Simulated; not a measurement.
**TaSn2: what a guessed cell relaxes into**

The task: take a trial cell of TaSn2 to zero force and stress.

Program: an electronic-structure code. Level of theory: DFT PBE, scalar-relativistic, plane waves, PAW. These are calculated values, not measurements.

### 1 Starting point

The structure is cubic, space group F-43m (No. 216). The conventional cell has a = 6.728 Å, b = 6.728 Å, c = 6.728 Å, α = 90.00°, β = 90.00°, γ = 90.00°. Ta (site symmetry -43m) is surrounded by 4 Sn at 2.91 Å. Around Sn (site symmetry -43m) lie 4 Sn at 2.91 Å. Sn (site symmetry -43m) has 4 Ta at 2.91 Å and 4 Sn at 2.91 Å as nearest neighbours.

Structure file:

```
Ta Sn
1.0
     0.00000    3.36378    3.36378
     3.36378    0.00000    3.36378
     3.36378    3.36378    0.00000
Ta Sn
1 2
Cartesian
  0.0000 0.0000 0.0000
  3.3638 3.3638 3.3638
  1.6819 1.6819 1.6819
```

A structure generator made this guess: random cell by space group and Wyckoff sites (F-43m, No. 216). The dimensions are guesses.

### 2 Probe: one point on a coarse mesh

input.yaml

```yaml
crystal:
  lattice:
    - [0.0, 3.36377935, 3.36377935]
    - [3.36377935, 0.0, 3.36377935]
    - [3.36377935, 3.36377935, 0.0]
  atoms:
    - { symbol: Ta, position: [0.0, 0.0, 0.0] }
    - { symbol: Sn, position: [0.5, 0.5, 0.5] }
    - { symbol: Sn, position: [0.25, 0.25, 0.25] }
basis:
  ecutwfc: 420
kpoints:
  mp_grid: { grid: [4, 4, 4] }
hamiltonian:
  xc: pbe
scf:
  occupations: { method: gaussian, width: 0.1 }
  lower_state_search: "off"
output:
  forces: true
  stress: true
  eigenvalues: true
```

The run is started by

```bash
> dft run input.yaml --threads 1 --pin off --max-ram 2560MiB --backend cpu --events-out ev --progress --plain --runs-dir out
```

Log, shortened:

```text
[...]
SCF converged after 6 iterations
Free energy (F): -21977.689283 eV
[...]
E sigma→0 (E₀):  -21977.674004 eV
Entropy (-TS):   -0.030558 eV (-10.186 meV/atom)
Fermi energy:    12.169254 eV
[...]
--- Forces (eV/Å), atoms counted from 1 ---
  atom   1  Ta    -0.00000000    -0.00000000     0.00000000
  atom   2  Sn     0.00000000    -0.00000000    -0.00000000
  atom   3  Sn    -0.00000000     0.00000000     0.00000000
[...]
--- Stress (GPa, compression-positive) ---
        3.193130      -0.000000       0.000000
       -0.000000       3.193130       0.000000
        0.000000       0.000000       3.193130
  P = ⅓ Tr σ = 3.1931 GPa (31.931 kbar)
--- Band table (eV; the first three rows and the last of 8) ---
  k-point 0: bands = ["-56.2371", "-22.7180", "-22.7180", "-22.7180", "-9.4632", "-9.4632", "-9.4632", "-9.4369", "-9.4369", "-8.9656", "-8.9656", "-8.9656", "-8.9277", "-8.9277", "1.1079", "9.8544", "9.8544", "9.8544", "10.2297", "12.0458", "12.0458", "12.2641", "12.2641", "12.2641", "14.7229"]
[...]
```

Run time: 1.6 s. Hardware: 1 thread of Arm Neoverse V1, shared host; peak memory 0.29 GiB.

Read-out: pressure 3.2 GPa, largest force 0.00 eV/Å, gap on this mesh none (metal). A guess like this is first relaxed loosely on the coarse mesh.

### 3 Coarse relaxation

input.yaml, as its differences from that of step 2:

```diff
@@ -22 +22,6 @@
   eigenvalues: true
+relax:
+  adjacent_minimum: "off"
+  f_tol: 0.04
+  max_steps: 70
+  cell: { stress_tol: 0.4 }
```

The run is started by

```bash
> dft run input.yaml --threads 1 --pin off --max-ram 2560MiB --backend cpu --events-out ev --progress --plain --runs-dir out
```

Log:

```text
Warning: RAYON_NUM_THREADS=1 ignored (pool sized by the plan → 1); use --threads N
Engine: dft, aarch64-unknown-linux-gnu
Pseudopotentials: kind: paw
Pseudopotential: Ta, paw, valence charge 13, recommended cutoff 420 eV (normal), Ta.paw
Pseudopotential: Sn, paw, valence charge 14, recommended cutoff 420 eV (normal), Sn.paw
Functional definition: PBE
  parameter kappa = 0.804
  parameter beta = 0.06672455060314922
  exchange = pbe_x(kappa = kappa, mu = beta*pi^2/3)
  correlation = pbe_c(beta = beta)
Crystal: 3 atoms, lattice volume = 76.122 Å³
Basis set: ecut = 420 eV, 1459 PW (Γ), exchange–correlation on 64×64×64 points (8 copies of the dense FFT grid, shifted against one another)
Bands: 25, of which v1, the nominal top of the filled ones, is band 21 counted from 1 (20 counted from 0)
Symmetry: 24 space group operations
Space group: F-43m (ITA 216), of the structure as read, at distance tolerance 4.2e-5 Å
k-points: 8 of 64 (time reversal used)
Non-local potential: Ta, projectors of the file, l = 0: 3, l = 1: 2, l = 2: 2, l = 3: 1
Non-local potential: Sn, projectors of the file, l = 0: 2, l = 1: 2, l = 2: 2, l = 3: 2
PAW form: soft (Blöchl's): semilocal exchange-correlation on the pseudo side does not see the compensation charge
PAW one-centre angular grid: Ta, 590 points (default); XC on 64 Gauss nodes
PAW one-centre angular grid: Sn, 590 points (default); XC on 64 Gauss nodes
Initial density: superposition of atomic densities (neutral atoms: chi_scale 0, normalization atom), corrected by the library's trained network
Initial wavefunctions: pseudopotential atomic-orbital guess
Functional: x = pbe(κ = 0.804, μ = 0.2195149727645171), c = pbe(β = 0.06672455060314922)
SCF iter   1: F=—  HF=-21977.688675 eV  |F-HF|=—  |Δ(HF+E_count)|=         —  Δρ=2.78e-3  dr2=6.20e-3  ethr=1.77e-3  ⟨swp⟩=6.0  Hψ=895  notcnv=0
preconditioner: auto → LDOS  [insulator: Δε(μ)=0.134 eV  Ē_g=16.208 eV  σ=0.100 eV  W_gap=0.61  n_scr=14 (ndim 8)  ℏωp=24.4 eV  f_vac=0.011  D(μ)=5.81/eV (n_scr^D=58)  ε∞_Penn≈3.3  β→1.0]
SCF iter   2: F=—  HF=-21977.689199 eV  |F-HF|=—  |Δ(HF+E_count)|=   5.24e-4  Δρ=1.10e-3  dr2=9.40e-4  ethr=1.51e-5  ⟨swp⟩=2.2  Hψ=353  notcnv=0
preconditioner: auto → none  [insulator: Δε(μ)=0.124 eV  Ē_g=16.211 eV  σ=0.100 eV  W_gap=0.58  n_scr=14 (ndim 8)  ℏωp=24.4 eV  f_vac=0.007  D(μ)=6.04/eV (n_scr^D=64)  ε∞_Penn≈3.3  β→0.5]
SCF iter   3: F=—  HF=-21977.689300 eV  |F-HF|=—  |Δ(HF+E_count)|=   1.01e-4  Δρ=3.66e-4  dr2=1.58e-4  ethr=2.29e-6  ⟨swp⟩=2.1  Hψ=263  notcnv=0
SCF iter   4: F=—  HF=-21977.689271 eV  |F-HF|=—  |Δ(HF+E_count)|=   2.97e-5  Δρ=1.42e-4  dr2=1.17e-5  ethr=3.85e-7  ⟨swp⟩=2.0  Hψ=294  notcnv=0
SCF iter   5: F=—  HF=-21977.689282 eV  |F-HF|=—  |Δ(HF+E_count)|=   1.17e-5  Δρ=4.17e-5  dr2=6.01e-7  ethr=2.86e-8  ⟨swp⟩=2.0  Hψ=295  notcnv=0
SCF iter   6: F=-21977.689283 eV  HF=-21977.689283 eV  |F-HF|=1.67e-8  |Δ(HF+E_count)|=   8.12e-7  Δρ=7.38e-6  dr2=1.83e-8  ethr=2.44e-10  ⟨swp⟩=6.1  Hψ=928  notcnv=0
SCF 1 converged in 6 iterations: F = -21977.689283 eV  dr2 = 1.83e-8
relax step   1: F+E_penalty+E_count = -21977.68928320 eV  Δ(F+E_penalty+E_count) = +0.000e0 eV  max|allowed force component| = 3.454e-16 eV/Å  Δτ_max = 0.0000 Å  P = +3.193 GPa  Ω = 76.122 Å³  (6 SCF iters, dr2 threshold 1.00e-7 eV, accepted)
Crystal: 3 atoms, lattice volume = 82.491 Å³
Basis set: ecut = 420 eV, 1639 PW (Γ), exchange–correlation on 64×64×64 points (8 copies of the dense FFT grid, shifted against one another)
Initial density: handed on by an earlier stage of this run
Initial wavefunctions: those handed on with the density
iter 1 solved again at ethr=3.33e-4 eV; its pass at ethr=3.10e-3 eV (dr2=1.36e-1 eV) is discarded
SCF iter   1: F=—  HF=-21977.711098 eV  |F-HF|=—  |Δ(HF+E_count)|=         —  Δρ=7.42e-3  dr2=1.36e-1  ethr=3.33e-4  ⟨swp⟩=1.0  Hψ=1089  notcnv=0
preconditioner: auto → LDOS  [metal: Δε(μ)=0.058 eV  Ē_g=16.048 eV  σ=0.100 eV  W_gap=0.30  n_scr=14 (ndim 8)  ℏωp=23.5 eV  f_vac=0.017  D(μ)=4.59/eV (n_scr^D=58)  β→1.0]
SCF iter   2: F=—  HF=-21977.689833 eV  |F-HF|=—  |Δ(HF+E_count)|=   2.13e-2  Δρ=1.69e-3  dr2=2.48e-3  ethr=3.32e-4  ⟨swp⟩=2.0  Hψ=246  notcnv=0
SCF iter   3: F=—  HF=-21977.690534 eV  |F-HF|=—  |Δ(HF+E_count)|=   7.00e-4  Δρ=1.07e-3  dr2=1.90e-3  ethr=6.06e-6  ⟨swp⟩=2.0  Hψ=326  notcnv=0
SCF iter   4: F=—  HF=-21977.690177 eV  |F-HF|=—  |Δ(HF+E_count)|=   3.56e-4  Δρ=2.97e-4  dr2=9.50e-5  ethr=4.64e-6  ⟨swp⟩=2.0  Hψ=330  notcnv=0
SCF iter   5: F=—  HF=-21977.690166 eV  |F-HF|=—  |Δ(HF+E_count)|=   1.11e-5  Δρ=9.41e-5  dr2=6.67e-6  ethr=2.32e-7  ⟨swp⟩=2.0  Hψ=334  notcnv=0
SCF iter   6: F=—  HF=-21977.690168 eV  |F-HF|=—  |Δ(HF+E_count)|=   1.93e-6  Δρ=2.75e-5  dr2=6.86e-7  ethr=1.63e-8  ⟨swp⟩=2.2  Hψ=279  notcnv=0
SCF iter   7: F=-21977.690168 eV  HF=-21977.690168 eV  |F-HF|=1.63e-8  |Δ(HF+E_count)|=   3.84e-8  Δρ=7.47e-6  dr2=2.57e-8  ethr=7.32e-10  ⟨swp⟩=6.8  Hψ=820  notcnv=0
SCF 2 converged in 7 iterations: F = -21977.690168 eV  dr2 = 2.57e-8
relax step   2: F+E_penalty+E_count = -21977.69016812 eV  Δ(F+E_penalty+E_count) = -8.849e-4 eV  max|allowed force component| = 2.598e-16 eV/Å  Δτ_max = 0.0000 Å  P = -2.634 GPa  Ω = 82.491 Å³  energy of the carried Pulay correction = -1.683e-3 eV  (7 SCF iters, dr2 threshold 3.00e-7 eV, accepted)
Crystal: 3 atoms, lattice volume = 79.485 Å³
Basis set: ecut = 420 eV, 1471 PW (Γ), exchange–correlation on 64×64×64 points (8 copies of the dense FFT grid, shifted against one another)
iter 1 solved again at ethr=6.03e-5 eV; its pass at ethr=3.10e-3 eV (dr2=2.47e-2 eV) is discarded
SCF iter   1: F=—  HF=-21977.722092 eV  |F-HF|=—  |Δ(HF+E_count)|=         —  Δρ=3.30e-3  dr2=2.47e-2  ethr=6.03e-5  ⟨swp⟩=1.0  Hψ=1177  notcnv=0
preconditioner: auto → Kerker (q_TF=auto, 2.443 Å⁻¹)  [metal: Δε(μ)=0.083 eV  Ē_g=15.983 eV  σ=0.100 eV  W_gap=0.41  n_scr=14 (ndim 8)  ℏωp=23.9 eV  f_vac=0.010  D(μ)=6.41/eV (n_scr^D=64)]
SCF iter   2: F=—  HF=-21977.719461 eV  |F-HF|=—  |Δ(HF+E_count)|=   2.63e-3  Δρ=1.79e-3  dr2=7.29e-3  ethr=6.01e-5  ⟨swp⟩=1.0  Hψ=200  notcnv=0
SCF iter   3: F=—  HF=-21977.718360 eV  |F-HF|=—  |Δ(HF+E_count)|=   1.10e-3  Δρ=2.50e-4  dr2=1.16e-4  ethr=1.78e-5  ⟨swp⟩=1.9  Hψ=227  notcnv=0
SCF iter   4: F=—  HF=-21977.718362 eV  |F-HF|=—  |Δ(HF+E_count)|=   1.92e-6  Δρ=9.09e-5  dr2=1.82e-5  ethr=2.83e-7  ⟨swp⟩=2.1  Hψ=262  notcnv=0
SCF iter   5: F=—  HF=-21977.718363 eV  |F-HF|=—  |Δ(HF+E_count)|=   1.25e-6  Δρ=4.01e-5  dr2=3.60e-6  ethr=4.44e-8  ⟨swp⟩=2.0  Hψ=227  notcnv=0
SCF iter   6: F=-21977.718364 eV  HF=-21977.718364 eV  |F-HF|=1.26e-8  |Δ(HF+E_count)|=   8.50e-7  Δρ=9.34e-6  dr2=1.30e-7  ethr=7.32e-10  ⟨swp⟩=3.9  Hψ=808  notcnv=0
SCF 3 converged in 6 iterations: F = -21977.718364 eV  dr2 = 1.30e-7
relax step   3: F+E_penalty+E_count = -21977.71836377 eV  Δ(F+E_penalty+E_count) = -2.820e-2 eV  max|allowed force component| = 1.904e-16 eV/Å  Δτ_max = 0.0000 Å  P = -0.204 GPa  Ω = 79.485 Å³  energy of the carried Pulay correction = -9.057e-4 eV  (6 SCF iters, dr2 threshold 3.00e-7 eV, accepted)
Basis set: ecut = 420 eV, 1471 PW (Γ), exchange–correlation on 72×72×72 points (8 copies of the dense FFT grid, shifted against one another)
Initial wavefunctions: pseudopotential atomic-orbital guess (no wavefunctions were taken with the density)
iter 1 solved again at ethr=4.96e-8 eV; its pass at ethr=3.10e-3 eV (dr2=2.03e-5 eV) is discarded
SCF iter   1: F=—  HF=-21977.719057 eV  |F-HF|=—  |Δ(HF+E_count)|=         —  Δρ=1.69e-4  dr2=9.40e-7  ethr=4.96e-8  ⟨swp⟩=3.6  Hψ=1489  notcnv=0
preconditioner: auto → LDOS  [metal: Δε(μ)=0.112 eV  Ē_g=16.041 eV  σ=0.100 eV  W_gap=0.50  n_scr=14 (ndim 8)  ℏωp=23.9 eV  f_vac=0.011  D(μ)=5.66/eV (n_scr^D=58)  β→1.0]
SCF iter   2: F=—  HF=-21977.719269 eV  |F-HF|=—  |Δ(HF+E_count)|=   2.12e-4  Δρ=1.30e-5  dr2=9.25e-8  ethr=2.29e-9  ⟨swp⟩=2.0  Hψ=331  notcnv=0
SCF iter   3: F=—  HF=-21977.719269 eV  |F-HF|=—  |Δ(HF+E_count)|=   5.24e-8  Δρ=5.52e-6  dr2=2.23e-8  ethr=2.26e-10  ⟨swp⟩=2.0  Hψ=331  notcnv=0
SCF iter   4: F=-21977.719269 eV  HF=-21977.719269 eV  |F-HF|=1.06e-9  |Δ(HF+E_count)|=   2.21e-9  Δρ=1.50e-6  dr2=1.63e-9  ethr=4.68e-12  ⟨swp⟩=4.0  Hψ=803  notcnv=0
SCF 4 converged in 4 iterations: F = -21977.719269 eV  dr2 = 1.63e-9
relax step   4: F+E_penalty+E_count = -21977.71926904 eV  Δ(F+E_penalty+E_count) = -9.053e-4 eV  max|allowed force component| = 2.182e-16 eV/Å  Δτ_max = 0.0000 Å  P = -0.204 GPa  Ω = 79.485 Å³  stress off target by 2.04e-1 GPa  SCF on the basis re-selected at this cell (its energy is not comparable with the rows above)  (4 SCF iters)
basis re-selected at this cell: Δ(F+E_penalty+E_count) = -9.053e-4 eV, ΔP = -0.001 GPa vs the last step (what re-selecting the basis moved, of the pressure what is left beyond the Pulay correction that the steps carried, after the strain that the cell walked since its last selection, with what the two solves' SCF thresholds leave and, on support functions, any second-order correction that the steps lacked; it is no measure of the basis error at this ecutwfc). The dense FFT grid was sized anew with the basis: this SCF ran on 36×36×36 points, the steps before it on 32×32×32, so part of this shift can come from that change (see relax.cell in the input reference). This SCF's stress stands 2.04e-1 GPa from its target on what of the cell is left free (relax.cell.stress_tol is 4.00e-1 GPa) and its largest allowed force component is 2.18e-16 eV/Å (relax.f_tol is 4.00e-2 eV/Å): within both
SCF converged after 4 iterations
Free energy (F): -21977.719269 eV
Harris-Foulkes:  -21977.719269 eV  (|F-HF|=1.06e-9)
Internal energy: -21977.690974 eV  (E = F + TS)
E sigma→0 (E₀):  -21977.705121 eV
Entropy (-TS):   -0.028296 eV (-9.432 meV/atom)
Fermi energy:    11.489637 eV
--- Per-component energies (eV) ---
  E_band       = -350.397964
  E_kinetic    = 736.761707
  E_local      = -2664.942314  (includes V_loc(G=0)·N_el)
  E_nonlocal   = -49.656445
  E_hartree    = 1423.121812
  E_xc         = -980.647776
  E_vxc        = -392.589131  (∫ρ·V_xc dr)
  E_paw        = -16671.065951  (= ΣΔE_a)
  E_vpaw       = -826.217813  (= ΣTr[D̂ρ^β])
  E_aug_tail   = 0.000145  (compensation charges beyond the density's cutoff)
  E_ewald      = -3771.262151
  E_smearing   = -0.028296  (= −TS)
  E_closure    = -0.000000  (closes the sum)
  Σ components = -21977.719269   (vs F -21977.719269, Δ=0.00e0)
--- Forces (eV/Å), atoms counted from 1 ---
  atom   1  Ta     0.00000000    -0.00000000     0.00000000
  atom   2  Sn     0.00000000    -0.00000000    -0.00000000
  atom   3  Sn    -0.00000000     0.00000000     0.00000000
  max |Σ_I F_I| component: 6.71e-17 eV/Å
--- Stress (GPa, compression-positive) ---
       -0.204135      -0.000000      -0.000000
       -0.000000      -0.204135       0.000000
       -0.000000       0.000000      -0.204135
  P = ⅓ Tr σ = -0.2041 GPa (-2.041 kbar)
--- Band table (eV; the first three rows and the last of 8) ---
  k-point 0: bands = ["-57.0237", "-23.4850", "-23.4850", "-23.4850", "-10.0764", "-10.0764", "-10.0764", "-10.0532", "-10.0532", "-9.5879", "-9.5879", "-9.5879", "-9.5543", "-9.5543", "0.7339", "9.2982", "9.2982", "9.2982", "9.3340", "11.3924", "11.3924", "11.6067", "11.6067", "11.6067", "13.8575"]
  k-point 1: bands = ["-57.0237", "-23.4868", "-23.4853", "-23.4853", "-10.0846", "-10.0846", "-10.0731", "-10.0425", "-10.0425", "-9.5959", "-9.5861", "-9.5861", "-9.5546", "-9.5546", "1.3221", "6.4351", "8.9129", "8.9129", "9.7614", "10.8533", "10.8533", "12.8081", "13.4021", "13.4021", "14.4606"]
  k-point 2: bands = ["-57.0237", "-23.4885", "-23.4855", "-23.4855", "-10.0887", "-10.0887", "-10.0688", "-10.0363", "-10.0363", "-9.6050", "-9.5787", "-9.5787", "-9.5599", "-9.5599", "2.4059", "4.4267", "8.5141", "8.5141", "9.5430", "11.3428", "11.3428", "12.1520", "13.3699", "13.3699", "15.2332"]
  k-point 7: bands = ["-57.0237", "-23.4875", "-23.4870", "-23.4862", "-10.1029", "-10.1019", "-10.0486", "-10.0314", "-10.0296", "-9.6264", "-9.5915", "-9.5747", "-9.5553", "-9.5415", "3.6101", "3.7035", "6.9331", "7.9554", "10.7435", "11.1677", "11.5042", "11.7935", "12.6552", "13.9810", "15.0747"]
--- Relaxed structure (3 steps of the walk, 3 accepted, 1 SCFs on fresh bases) ---
  F+E_penalty+E_count = -21977.71926904 eV   max|allowed force component| = 2.182e-16 eV/Å   (the final SCF, on the basis selected at the relaxed cell)
  cell:  # Å, volume = 79.4851 Å³
    - [-1.0190744065791168e-34, 3.4125990134864908, 3.4125990134864908]
    - [3.4125990134864908, -5.85967783782993e-34, 3.4125990134864908]
    - [3.4125990134864908, 3.4125990134864908, -2.1655331139806262e-33]
  atoms:
    - { symbol: Ta, position: [5.280675067393767e-34, -5.152447851639641e-34, -3.7538765914376586e-34] }
    - { symbol: Sn, position: [0.5, 0.5, 0.5] }
    - { symbol: Sn, position: [0.25, 0.25, 0.25] }
```

Wall time 7.4 s (1 thread of Arm Neoverse V1, shared host); peak memory 0.32 GiB.

Relaxation path:

| step | E - E(step 1) (eV/cell) | largest force component (eV/Å) | pressure (GPa) | volume (Å³) |
| --- | --- | --- | --- | --- |
| 1 | 0.0000 | 0.0000 | 3.19 | 76.12 |
| 2 | -0.0009 | 0.0000 | -2.63 | 82.49 |
| 3 | -0.0291 | 0.0000 | -0.20 | 79.49 |
| 4 | -0.0300 | 0.0000 | -0.20 | 79.49 |

Step 1 is the start. Step 4 repeats the geometry before it on a plane-wave basis chosen anew for that cell, so its energy need not be comparable with the rows above.

Lengths and angles in the start's conventional setting:

|  | before | after | change |
| --- | --- | --- | --- |
| a (Å) | 6.728 | 6.825 | +1.5 % |
| b (Å) | 6.728 | 6.825 | +1.5 % |
| c (Å) | 6.728 | 6.825 | +1.5 % |
| volume (Å³/atom) | 25.37 | 26.50 | +4.4 % |
| shortest distance (Å) | 2.913 | 2.955 | +1.5 % |
| space group (0.01 Å) | F-43m | F-43m | same |

The run keeps the 24 symmetry operations of the start, so it could not have lowered the symmetry.

(Part 1 of 2 ends here.)
